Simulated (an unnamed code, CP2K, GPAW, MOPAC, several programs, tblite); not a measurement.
## Al₂BiP (ordering on zincblende) from semi-empirical methods to plane-wave DFT

Al₂BiP, ordered on the zincblende lattice (R3m) with 4 atoms a cell, relaxed with r2SCAN in the unnamed code, was computed with several methods. It is trigonal, R3m (No. 160); conventional cell a = 4.171 Å, c = 20.588 Å, 25.85 Å³ an atom. P has 4 Al at 2.38–2.50 Å; Bi has 4 Al at 2.65–2.73 Å; Al has 3 P at 2.50 Å and 1 Bi at 2.73 Å; Al has 1 P at 2.38 Å and 3 Bi at 2.65 Å. Values at 0 K without nuclear motion; spin polarisation is off, and the phase may be a hypothetical one.

```cif
data_structure
_symmetry_space_group_name_H-M 'R3m:H'
_symmetry_Int_Tables_number 160
_cell_length_a 4.1712
_cell_length_b 4.1712
_cell_length_c 20.5880
_cell_angle_alpha 90.000
_cell_angle_beta 90.000
_cell_angle_gamma 120.000
_cell_volume 310.22
loop_
_atom_site_label
_atom_site_type_symbol
_atom_site_symmetry_multiplicity
_atom_site_Wyckoff_symbol
_atom_site_fract_x
_atom_site_fract_y
_atom_site_fract_z
_atom_site_occupancy
P1 P 3 a 0.66667 0.33333 0.33288 1
Bi1 Bi 3 a 0.33333 0.66667 0.16821 1
Al1 Al 3 a 0.33333 0.66667 0.30067 1
Al2 Al 3 a 0.00000 0.00000 0.11491 1
```

Gaps and times are for a single point on this cell; volume and bulk modulus come from each method's own relaxation or energy curve at fixed shape, which is too stiff where a cell has free coordinates or axes. Times are rough, from shared hosts (Arm Neoverse V2), and each method has its own mesh and cell size. A double dagger marks a value from a curve with shape and coordinates held. PM7 (MOPAC): levels, charges or heat of formation failed a check of plausibility, so no values are given. A star marks a curve whose lowest point is an end point. PM7 (MOPAC), GFN1-xTB (tblite), GFN2-xTB (tblite) treat a cluster of cells at its zone centre, which samples few k points: where these miss a band edge, the gap comes out too large for that reason alone. Gaps from k meshes are read at a limited set of points (mesh, symmetry points, PBE's band edges), so each method's own least gap may be somewhat smaller. xTB and the PM methods were fitted mostly to molecules, and can miss a solid's gap by electronvolts. Minimal bases can be far off for gaps. d marks a direct gap, i an indirect one (no mark: not told apart), a dash a value that wasn't computed or didn't pass its checks.

```
                              method              kind      gap (eV)  own volume (Å³/atom)  bulk modulus (GPa)  atoms computed  processor time
light PBE (260 eV and a coarse mesh)  light plane-wave             0                     –                   –               4           1.9 s
                   GFN2-xTB (tblite)     tight binding          0.34                26.97‡                 52‡             108               –
                   GFN1-xTB (tblite)     tight binding             0               28.73*‡                45*‡             108               –
              PBE/single zeta (GPAW)       small basis  overlap 0.05                     –                   –               4               –
                                 PBE         semilocal  overlap 0.04                 26.47                 55‡               4            12 s
                      PBE/SZV (CP2K)       small basis        0.03 d                27.48‡                 56‡               4               –
                     PBE/DZVP (CP2K)       small basis  overlap 0.04                26.57‡                 55‡               4               –
                              r2SCAN         semilocal        0.10 d                 25.85                 63‡               4            34 s
                         PM7 (MOPAC)    semi-empirical             –                     –                   –             108               –
```

Against r2SCAN (0.10 eV) and with closed or daggered gaps left aside, the nearest gap at the points sampled is that of PBE/SZV (CP2K) (-0.07 eV) and the farthest that of GFN2-xTB (tblite) (+0.24 eV). r2SCAN is only a yardstick of convenience: semilocal gaps usually lie below measured ones, which GLLB-SC and hybrids aim to mend.

Volumes against r2SCAN's: PBE +2.4 %.

With PBE the bands overlap or touch, or nearly. Semilocal functionals can close a real gap, so this doesn't show a metal; small gaps of other methods may in turn close between the points read or with spin-orbit coupling, and the solid may be a semimetal.

Spin-orbit coupling is left out; in compounds of Pb, Bi, Tl or Hg it can lower a gap by up to about 1 eV, split its edges or invert the bands.
